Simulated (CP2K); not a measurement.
# GeH2Cl (SMILES [Cl][GeH2]) at UPBE/DZVP-MOLOPT-SR-GTH (core potential)

What is the energy change on altering one bond length of GeH2Cl at UPBE/DZVP-MOLOPT-SR-GTH (core potential)? 

Program for the calculation: CP2K 2026.2.

2 further runs of the same task are left out: 2 set aside as unsound or not needed.

## 1. The structure to begin with

The species is GeH2Cl (4 atoms), meant as a doublet with charge 0. As SMILES, `[Cl][GeH2]`. The coordinates come from a PBE0-D4/def2-TZVP relaxation.

Bond lengths: Cl1–Ge2 2.156 Å, Ge2–H3 1.546 Å, Ge2–H4 1.546 Å. Angles: Cl1–Ge2–H3 106.8°, Cl1–Ge2–H4 106.8°, H3–Ge2–H4 112.3°.

## 2. The energy at UPBE/DZVP-MOLOPT-SR-GTH (core potential)

Contents of qs.inp:

```
&GLOBAL
  PROJECT_NAME qs
  RUN_TYPE ENERGY
  PRINT_LEVEL MEDIUM
&END GLOBAL

&FORCE_EVAL
  METHOD QUICKSTEP
  &DFT
    BASIS_SET_FILE_NAME BASIS_MOLOPT
    POTENTIAL_FILE_NAME GTH_POTENTIALS
    CHARGE 0
    MULTIPLICITY 2
    UNRESTRICTED_KOHN_SHAM T
    &QS
      METHOD GPW
      EPS_DEFAULT 1.0E-10
    &END QS
    &MGRID
      CUTOFF 400
      REL_CUTOFF 50
      NGRIDS 4
    &END MGRID
    &POISSON
      PERIODIC NONE
      POISSON_SOLVER MULTIPOLE
    &END POISSON
    &SCF
      SCF_GUESS ATOMIC
      EPS_SCF 1.0E-06
      MAX_SCF 50
      &OT ON
        MINIMIZER DIIS
        PRECONDITIONER FULL_ALL
      &END OT
      &OUTER_SCF
        EPS_SCF 1.0E-06
        MAX_SCF 8
      &END OUTER_SCF
    &END SCF
    &XC
      &XC_FUNCTIONAL PBE
      &END XC_FUNCTIONAL
    &END XC
    &PRINT
      &MOMENTS
        PERIODIC F
        REFERENCE COM
        MAX_MOMENT 1
      &END MOMENTS
      &MO_CUBES
        NLUMO 1
        NHOMO -1
        WRITE_CUBE F
      &END MO_CUBES
      &HIRSHFELD OFF
      &END HIRSHFELD
    &END PRINT
  &END DFT
  &SUBSYS
    &CELL
      ABC [angstrom] 9.9 7.8 9.5
      PERIODIC NONE
    &END CELL
    &COORD
      UNIT bohr
      Cl    -2.9534530     0.5767444     1.8774429
      Ge     0.2016338    -0.8524555    -0.2675852
      H      0.1373831     0.4905729    -2.8614233
      H      2.6142471    -0.2148619     1.2515656
    &END COORD
    &TOPOLOGY
      &CENTER_COORDINATES
      &END CENTER_COORDINATES
    &END TOPOLOGY
    &KIND Cl
      BASIS_SET DZVP-MOLOPT-SR-GTH-q7
      POTENTIAL GTH-PBE-q7
    &END KIND
    &KIND Ge
      BASIS_SET DZVP-MOLOPT-SR-GTH-q4
      POTENTIAL GTH-PBE-q4
    &END KIND
    &KIND H
      BASIS_SET DZVP-MOLOPT-SR-GTH-q1
      POTENTIAL GTH-PBE-q1
    &END KIND
  &END SUBSYS
&END FORCE_EVAL
```

Run with:

```bash
$ OMP_NUM_THREADS=1 cp2k.psmp -i qs.inp -o qs.out
```

The program printed:

```text
CP2K| version string:                                       CP2K version 2026.2
[...]
 GLOBAL| Method name                                                        CP2K
[...]
 GLOBAL| Run type                                                         ENERGY
[...]
 DFT| Spin unrestricted (spin-polarized) Kohn-Sham calculation               UKS
 DFT| Multiplicity                                                             2
[...]
 DFT| Charge                                                                   0
[...]
 FUNCTIONAL| PBE:
 QS| Method:                                                                 GPW
[...]
 QS| Density cutoff [a.u.]:                                                200.0
[...]
 QS| Relative density cutoff [a.u.]:                                        25.0
[...]
                             - Atoms:                                          4
[...]
                             - Spherical basis functions:                     36
[...]
 Number of electrons:                                                          7
[...]
     1 OT DIIS     0.15E+00    1.1     0.13245731       -19.2316669950 -1.92E+01
[...]
    21 OT DIIS     0.15E+00    1.2     0.00000100       -20.0375025574 -2.96E-10
  *** SCF run converged in    21 steps ***
[...]
  Overlap energy of the core charge distribution:               0.00000108242473
  Self energy of the core charge distribution:                -44.89307991581221
  Core Hamiltonian energy:                                     10.71171444727252
  Hartree energy:                                              18.88488050437720
  Exchange-correlation energy:                                 -4.74101867568269
  Total energy:                                               -20.03750255742045
[...]
                     Mulliken Population Analysis
 #  Atom  Element  Kind  Atomic population (alpha,beta) Net charge  Spin moment
       1     Cl       1         3.685818     3.593269    -0.279087     0.092549
       2     Ge       2         2.326863     1.547917     0.125220     0.778946
       3     H        3         0.493504     0.429304     0.077193     0.064200
       4     H        3         0.493816     0.429510     0.076674     0.064305
 # Total charge and spin        7.000000     6.000000    -0.000000     1.000000
[...]
  Dipole moment [Debye]
    X=  0.1636967E+01 Y= -0.5333765E+00 Z= -0.1089260E+01  Total=      2.0373114
[...]
 HOMO - LUMO gap [eV] :    3.426832
 ENERGY| Total FORCE_EVAL ( QS ) energy [hartree]            -20.037502557420446
[...]
```

Run time: 27 s. Hardware: 1 thread of Arm Neoverse V2, shared host; peak memory 0.77 GiB.

## 3. The distorted shape

Contents of qs.inp:

```
&FORCE_EVAL
    METHOD QUICKSTEP
    &DFT
        BASIS_SET_FILE_NAME BASIS_MOLOPT
        POTENTIAL_FILE_NAME GTH_POTENTIALS
        CHARGE 0
        MULTIPLICITY 2
        LSD T
        &QS
            METHOD GPW
            EPS_DEFAULT 1.0E-10
        &END QS
        &MGRID
            CUTOFF 400
            REL_CUTOFF 50
            NGRIDS 4
        &END MGRID
        &POISSON
            PERIODIC NONE
            POISSON_SOLVER MULTIPOLE
        &END POISSON
        &SCF
            SCF_GUESS ATOMIC
            EPS_SCF 1.0E-06
            MAX_SCF 30
            &OT ON
                MINIMIZER DIIS
                PRECONDITIONER FULL_SINGLE_INVERSE
            &END OT
            &OUTER_SCF
                EPS_SCF 1.0E-06
                MAX_SCF 8
            &END OUTER_SCF
        &END SCF
        &XC
            &XC_FUNCTIONAL PBE
            &END XC_FUNCTIONAL
        &END XC
        &PRINT
            &MOMENTS
                PERIODIC F
                REFERENCE COM
                MAX_MOMENT 1
            &END MOMENTS
            &MO_CUBES
                NLUMO 3
                NHOMO -1
                WRITE_CUBE F
            &END MO_CUBES
            &HIRSHFELD OFF
            &END HIRSHFELD
        &END PRINT
    &END DFT
    &SUBSYS
        &CELL
            ABC [angstrom] 11.3 8.4 10.4
            PERIODIC NONE
        &END CELL
        &COORD
            UNIT bohr
            Cl    -5.4775772     1.7201289     3.5935032
            Ge     0.2016338    -0.8524555    -0.2675852
            H      0.1373831     0.4905729    -2.8614233
            H      2.6142471    -0.2148619     1.2515656
        &END COORD
        &TOPOLOGY
            &CENTER_COORDINATES
            &END CENTER_COORDINATES
        &END TOPOLOGY
        &KIND Cl
            BASIS_SET DZVP-MOLOPT-SR-GTH-q7
            POTENTIAL GTH-PBE-q7
        &END KIND
        &KIND Ge
            BASIS_SET DZVP-MOLOPT-SR-GTH-q4
            POTENTIAL GTH-PBE-q4
        &END KIND
        &KIND H
            BASIS_SET DZVP-MOLOPT-SR-GTH-q1
            POTENTIAL GTH-PBE-q1
        &END KIND
    &END SUBSYS
&END FORCE_EVAL

&GLOBAL
    PROJECT qs
    RUN_TYPE ENERGY
    PRINT_LEVEL MEDIUM
&END GLOBAL
```

Run with:

```bash
$ OMP_NUM_THREADS=1 cp2k.psmp -i qs.inp > qs.out 2>&1
```

The program printed:

```text
CP2K| version string:                                       CP2K version 2026.2
[...]
 GLOBAL| Method name                                                        CP2K
[...]
 GLOBAL| Run type                                                         ENERGY
[...]
 DFT| Spin unrestricted (spin-polarized) Kohn-Sham calculation               UKS
 DFT| Multiplicity                                                             2
[...]
 DFT| Charge                                                                   0
[...]
 FUNCTIONAL| PBE:
 QS| Method:                                                                 GPW
[...]
 QS| Density cutoff [a.u.]:                                                200.0
[...]
 QS| Relative density cutoff [a.u.]:                                        25.0
[...]
                             - Atoms:                                          4
[...]
                             - Spherical basis functions:                     36
[...]
 Number of electrons:                                                          7
[...]
     1 OT DIIS     0.80E-01    1.5     0.16895809       -18.2984423835 -1.83E+01
[...]
    27 OT DIIS     0.80E-01    1.5     0.00000087       -19.9323309561 -1.75E-10
  *** SCF run converged in    27 steps ***
[...]
  Overlap energy of the core charge distribution:               0.00000106958749
  Self energy of the core charge distribution:                -44.89307991581221
  Core Hamiltonian energy:                                     10.56416179560787
  Hartree energy:                                              19.03579080313044
  Exchange-correlation energy:                                 -4.63920470862280
  Total energy:                                               -19.93233095610922
[...]
                     Mulliken Population Analysis
 #  Atom  Element  Kind  Atomic population (alpha,beta) Net charge  Spin moment
       1     Cl       1         3.957495     3.368277    -0.325772     0.589218
       2     Ge       2         2.062639     1.748302     0.189059     0.314337
       3     H        3         0.489785     0.441696     0.068519     0.048089
       4     H        3         0.490081     0.441725     0.068194     0.048356
 # Total charge and spin        7.000000     6.000000    -0.000000     1.000000
[...]
  Dipole moment [Debye]
    X=  0.4980368E+01 Y= -0.1693323E+01 Z= -0.3303228E+01  Total=      6.2114999
[...]
 HOMO - LUMO gap [eV] :    0.217608
 ENERGY| Total FORCE_EVAL ( QS ) energy [hartree]            -19.932330956109219
[...]
```

Wall time 3.1 min (1 thread of Arm Neoverse V2, shared host); peak memory 0.96 GiB.

## 4. Results

Level: UPBE/DZVP-MOLOPT-SR-GTH (core potential).

| quantity | value |
| --- | --- |
| first shape: total energy | -20.03750 Eh |
| first shape: dipole moment | 2.04 D |
| first shape: HOMO energy (highest over α and β) | -5.29 eV |
| first shape: LUMO energy (lowest over α and β) | -3.68 eV |
| first shape: ⟨S²⟩ | 0.752 |
| distorted shape: total energy | -19.93233 Eh |
| distorted shape: dipole moment | 6.21 D |
| distorted shape: HOMO energy (highest over α and β) | -5.90 eV |
| distorted shape: LUMO energy (lowest over α and β) | -5.68 eV |
| distorted shape: ⟨S²⟩ | 0.812 |
| energy change with the Cl1–Ge2 bond stretched from 2.156 to 3.881 Å | 2.862 eV |

**Reading.** With the Cl1–Ge2 bond stretched from 2.156 to 3.881 Å the energy rises by 2.86 eV (66 kcal/mol). The first shape isn't relaxed at this level, so the change isn't measured from a minimum.
